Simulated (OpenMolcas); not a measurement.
# Rh⁴⁺ in Cs2ZrCl6: CASSCF and CASPT2 levels and susceptibility, part 2 of 2

Aim: the ligand-field states of Rh⁴⁺ in this surrounding, its lowest levels with spin-orbit coupling and its magnetic susceptibility.

OpenMolcas 26.06; ANO-RCC-VDZP, DKH2, active space 5 electrons in 5 orbitals (4d), orbitals: per spin and parity. Surroundings: its 6 nearest chloride ions at 2.232 Å, on the cation site of Cs2ZrCl6 (a = 10.407 Å). The rest of the host is ab initio model potentials to 7.6 Å and point charges beyond; the distance is set by hand, nothing relaxes, and no local charge compensation is placed. Ligand basis ANO-RCC-VDZP. The steps go on from the part before.

### Step 7. CASPT2: IPEA 0.25, imaginary shift 0.1 (closed shells correlated: 4s 4p of the metal, with ligand shells; the Frozen line counts the rest)

The input, a.inp:

```
>>> COPY JOB001 $Project.JobIph
&CASPT2
Multistate=1 1
Frozen=23 21
IPEA=0.25
Imaginary=0.1
MaxIter=60
WThr=0.0 0.3 0.05
PrWF=0.5
NoMix
>>> COPY JOB002 $Project.JobIph
&CASPT2
Multistate=24 1 2 3 4 5 6 7 8 9 10 11 12 13 14 15 16 17 18 19 20 21 22
23 24
NoMult
Frozen=23 21
IPEA=0.25
Imaginary=0.1
MaxIter=60
WThr=0.0 0.3 0.05
PrWF=0.5
NoMix
>>> COPY JOB003 $Project.JobIph
&CASPT2
Multistate=75 1 2 3 4 5 6 7 8 9 10 11 12 13 14 15 16 17 18 19 20 21 22
23 24 25 26 27 28 29 30 31 32 33 34 35 36 37 38 39 40 41 42 43 44 45 46
47 48 49 50 51 52 53 54 55 56 57 58 59 60 61 62 63 64 65 66 67 68 69 70
71 72 73 74 75
NoMult
Frozen=23 21
IPEA=0.25
Imaginary=0.1
MaxIter=60
WThr=0.0 0.3 0.05
PrWF=0.5
NoMix
```

What it wrote:

```text
Orbital specifications:
      -----------------------

      Symmetry species                           1   2
                                                ag  au
      Frozen orbitals                           23  21
      Inactive orbitals                         13  15
      Active orbitals                            5   0
      Secondary orbitals                        34  40
      Deleted orbitals                           0   0
      Number of basis functions                 75  76
Type of calculation                        SS-CASPT2
      Fock operator                              state-specific
      IPEA shift                                 0.25
      Real shift                                 0.00
      Imaginary shift                            0.10
      The input orbitals will be transformed to quasi-canonical
Reference energy:       -7546.0542450451
      E2 (Non-variational):      -1.4353618951
      Shift correction:          -0.0029642060
      E2 (Variational):          -1.4383261012
      Total energy:           -7547.4925711463
      Residual norm:              0.0000005033
      Reference weight:           0.63504
      Contributions to the CASPT2 correlation energy
      Active & Virtual Only:         -0.0367448801
      One Inactive Excited:          -0.3039504044
      Two Inactive Excited:          -1.0946666107
::    CASPT2 Root  1     Total energy:  -7547.49257115
Orbital specifications:
      -----------------------

      Symmetry species                           1   2
                                                ag  au
      Frozen orbitals                           23  21
      Inactive orbitals                         13  15
      Active orbitals                            5   0
      Secondary orbitals                        34  40
      Deleted orbitals                           0   0
      Number of basis functions                 75  76
Type of calculation                        SS-CASPT2
      Fock operator                              state-specific
      IPEA shift                                 0.25
      Real shift                                 0.00
      Imaginary shift                            0.10
      The input orbitals will be transformed to quasi-canonical
Reference energy:       -7546.1073697966
      E2 (Non-variational):      -1.4931020370
      Shift correction:          -0.0031174059
      E2 (Variational):          -1.4962194429
      Total energy:           -7547.6035892395
      Residual norm:              0.0000002230
      Reference weight:           0.62636
      Contributions to the CASPT2 correlation energy
      Active & Virtual Only:         -0.0434716005
      One Inactive Excited:          -0.3182927480
      Two Inactive Excited:          -1.1313376884
Reference energy:       -7546.1073697966
      E2 (Non-variational):      -1.4931070488
      Shift correction:          -0.0031176173
      E2 (Variational):          -1.4962246662
      Total energy:           -7547.6035944627
      Residual norm:              0.0000002235
      Reference weight:           0.62636
      Contributions to the CASPT2 correlation energy
      Active & Virtual Only:         -0.0434707598
      One Inactive Excited:          -0.3182974631
      Two Inactive Excited:          -1.1313388259
::    CASPT2 Root  1     Total energy:  -7547.60358924
::    CASPT2 Root  2     Total energy:  -7547.60359446
::    CASPT2 Root  3     Total energy:  -7547.60326967
::    CASPT2 Root  4     Total energy:  -7547.58813558
::    CASPT2 Root  5     Total energy:  -7547.59555309
::    CASPT2 Root  6     Total energy:  -7547.59555575
::    CASPT2 Root  7     Total energy:  -7547.47584704
::    CASPT2 Root  8     Total energy:  -7547.47406516
::    CASPT2 Root  9     Total energy:  -7547.47400698
::    CASPT2 Root 10     Total energy:  -7547.46419592
::    CASPT2 Root 11     Total energy:  -7547.46457656
::    CASPT2 Root 12     Total energy:  -7547.46476831
::    CASPT2 Root 13     Total energy:  -7547.46059385
::    CASPT2 Root 14     Total energy:  -7547.46039723
::    CASPT2 Root 15     Total energy:  -7547.45038407
::    CASPT2 Root 16     Total energy:  -7547.43403974
::    CASPT2 Root 17     Total energy:  -7547.43560054
::    CASPT2 Root 18     Total energy:  -7547.43560185
::    CASPT2 Root 19     Total energy:  -7547.29496564
::    CASPT2 Root 20     Total energy:  -7547.29503229
::    CASPT2 Root 21     Total energy:  -7547.29500194
::    CASPT2 Root 22     Total energy:  -7547.27958398
::    CASPT2 Root 23     Total energy:  -7547.27962581
::    CASPT2 Root 24     Total energy:  -7547.27946260
Orbital specifications:
      -----------------------

      Symmetry species                           1   2
                                                ag  au
      Frozen orbitals                           23  21
      Inactive orbitals                         13  15
      Active orbitals                            5   0
      Secondary orbitals                        34  40
      Deleted orbitals                           0   0
      Number of basis functions                 75  76
Type of calculation                        SS-CASPT2
      Fock operator                              state-specific
      IPEA shift                                 0.25
      Real shift                                 0.00
      Imaginary shift                            0.10
      The input orbitals will be transformed to quasi-canonical
Reference energy:       -7546.1908583705
      E2 (Non-variational):      -1.5180101281
      Shift correction:          -0.0029930174
      E2 (Variational):          -1.5210031455
      Total energy:           -7547.7118615160
      Residual norm:              0.0000002893
      Reference weight:           0.62640
      Contributions to the CASPT2 correlation energy
      Active & Virtual Only:         -0.0465429861
      One Inactive Excited:          -0.3215221994
      Two Inactive Excited:          -1.1499449427
Reference energy:       -7546.1908583701
      E2 (Non-variational):      -1.5180049459
      Shift correction:          -0.0029878853
      E2 (Variational):          -1.5209928312
      Total energy:           -7547.7118512013
      Residual norm:              0.0000002528
      Reference weight:           0.62644
      Contributions to the CASPT2 correlation energy
      Active & Virtual Only:         -0.0465576343
      One Inactive Excited:          -0.3214681470
      Two Inactive Excited:          -1.1499791646
::    CASPT2 Root  1     Total energy:  -7547.71186152
::    CASPT2 Root  2     Total energy:  -7547.71185120
::    CASPT2 Root  3     Total energy:  -7547.71185829
::    CASPT2 Root  4     Total energy:  -7547.59291038
::    CASPT2 Root  5     Total energy:  -7547.59353759
::    CASPT2 Root  6     Total energy:  -7547.59255058
::    CASPT2 Root  7     Total energy:  -7547.59666402
::    CASPT2 Root  8     Total energy:  -7547.58193734
::    CASPT2 Root  9     Total energy:  -7547.58128222
::    CASPT2 Root 10     Total energy:  -7547.58201873
::    CASPT2 Root 11     Total energy:  -7547.58130938
::    CASPT2 Root 12     Total energy:  -7547.58202605
::    CASPT2 Root 13     Total energy:  -7547.56758812
::    CASPT2 Root 14     Total energy:  -7547.56784894
::    CASPT2 Root 15     Total energy:  -7547.56610347
::    CASPT2 Root 16     Total energy:  -7547.56690911
::    CASPT2 Root 17     Total energy:  -7547.56730675
::    CASPT2 Root 18     Total energy:  -7547.56433628
::    CASPT2 Root 19     Total energy:  -7547.56056983
::    CASPT2 Root 20     Total energy:  -7547.53565915
::    CASPT2 Root 21     Total energy:  -7547.53560044
::    CASPT2 Root 22     Total energy:  -7547.46862463
::    CASPT2 Root 23     Total energy:  -7547.45927834
::    CASPT2 Root 24     Total energy:  -7547.46189485
::    CASPT2 Root 25     Total energy:  -7547.45969028
::    CASPT2 Root 26     Total energy:  -7547.45004248
::    CASPT2 Root 27     Total energy:  -7547.45030465
::    CASPT2 Root 28     Total energy:  -7547.45037136
::    CASPT2 Root 29     Total energy:  -7547.45241552
::    CASPT2 Root 30     Total energy:  -7547.45103220
```

This run: 4.3 min of run time, 1 thread of Intel Xeon Platinum 8488C (Sapphire Rapids), shared host.

SS-CASPT2: lowest energy less the reference's lowest, -1.5210 hartree; reference weights 0.576 to 0.635.

Spin-free states:

| state | degeneracy | E (cm-1) |
| --- | --- | --- |
| doublet | 3 | 0 |
| quartet | 3 | 23785 |
| doublet | 1 | 25282 |
| quartet | 3 | 26068 |
| doublet | 3 | 26086 |
| doublet | 3 | 28556 |
| 2E | 2 | 28573 |
| doublet | 3 | 31753 |
| doublet | 3 | 31972 |
| doublet | 1 | 33204 |
| 2E | 2 | 38677 |
| 6A1 | 1 | 48128 |
| quartet | 1 | 51798 |
| 4E | 2 | 52196 |
| 2A2 | 1 | 53383 |
| 4T2 | 3 | 54286 |
| 4E | 2 | 55167 |
| doublet | 3 | 55213 |
| doublet | 3 | 56688 |
| doublet | 3 | 57192 |
| quartet | 1 | 57387 |
| 2E | 2 | 57433 |
| doublet | 3 | 57593 |
| doublet | 1 | 59297 |

With spin-orbit coupling:

```tsv
E (cm-1)	Degeneracy	Label	2S+1	g
0	2		2	1.87 1.87 1.87
1900	4	Γ8	2	
24400	4	Γ8	4	
24800	2	Γ7	4	2.05 2.05 2.05
25100	4	Γ8	4	
25450	2	Γ6	4	3.09 3.09 3.09
26310	2		2	2.05 2.05 2.05
26870	4	Γ8	2	
27040	2		4	2.12 2.12 2.12
27410	4	Γ8	4	
27460	4	Γ8	4	
28000	2		4	2.64 2.64 2.64
28000	2		2	0.40 0.40 0.40
29830	2		2	1.20 1.20 1.20
30160	4	Γ8	2	
30290	4	Γ8	2	
32540	4	Γ8	2	
33400	2		2	0.82 0.82 0.82
33630	4	Γ8	2	
33810	2		2	0.05 0.05 0.05
34670	2	Γ6	2	1.53 1.53 1.53
40240	4	Γ8	2	
49450	2	Γ7	6	3.31 3.31 3.31
49450	4	Γ8	6
```

Powder χT (cm³ K/mol): 0.33 at 2 K, 0.33 at 5 K, 0.33 at 10 K, 0.34 at 20 K, 0.35 at 50 K, 0.38 at 100 K, 0.40 at 150 K, 0.43 at 200 K, 0.46 at 250 K, 0.48 at 300 K.

A ligand-field fit to the states below 45000 cm-1 gives 10Dq = 28496 cm-1, B = 378 cm-1 and C = 958 cm-1 (C/B = 2.53), with a deviation of 701 cm-1.

### Step 8. The methods side by side

A. CASSCF
B. SS-CASPT2, IPEA 0.25, imaginary shift 0.1 (closed shells correlated: 4s 4p of the metal, with ligand shells; the Frozen line counts the rest)

| method | ground state | first state of that spin (cm-1) | first gap with spin-orbit (cm-1) | χT at 300 K |
| --- | --- | --- | --- | --- |
| A | doublet | doublet 25750 | 1910.0 | 0.48 |
| B | doublet | doublet 25280 | 1898.0 | 0.48 |

### Step 9. What came out

The summary covers parts 1 to 2.

| quantity | value |
| --- | --- |
| method | SS-CASPT2, IPEA 0.25, imaginary shift 0.1 (closed shells correlated: 4s 4p of the metal, with ligand shells; the Frozen line counts the rest) |
| spin-free ground state | doublet, 3-fold in its orbital part |
| first state of the same spin within the active space | doublet at 25300 cm⁻¹ |
| lowest level | 2-fold, g = 1.87, 1.87, 1.87 |
| next level | 1898.0 cm⁻¹ |
| χT at 300 K | 0.48 cm³ K/mol |
| effective moment at 300 K | 1.97 μB |

Cost by method:

| method | time of its own steps | time with the reference |
| --- | --- | --- |
| A. CASSCF | 53 s | 53 s |
| B. SS-CASPT2, IPEA 0.25, imaginary shift 0.1, +4s 4p | 4.3 min | 5.2 min |

Times are of one thread on a shared host.

The spin-free ground state (doublet) is 3-fold and has less than the highest spin computed. χT at 300 K is 0.48, against 0.38 cm³ K/mol for the spin alone, so orbital moment adds to it. A ligand-field fit to the states below 45000 cm-1 gives 10Dq = 28496 cm-1, B = 378 cm-1 and C = 958 cm-1 (C/B = 2.53), with a deviation of 701 cm-1. CASPT2 does not keep the components of a term degenerate, and the means are used. With metal d orbitals alone active, the gaps between spin states are rough; where two lie within a few thousand cm-1, their order is open. The bonds are covalent and no ligand orbital is active, so the numbers are rough.
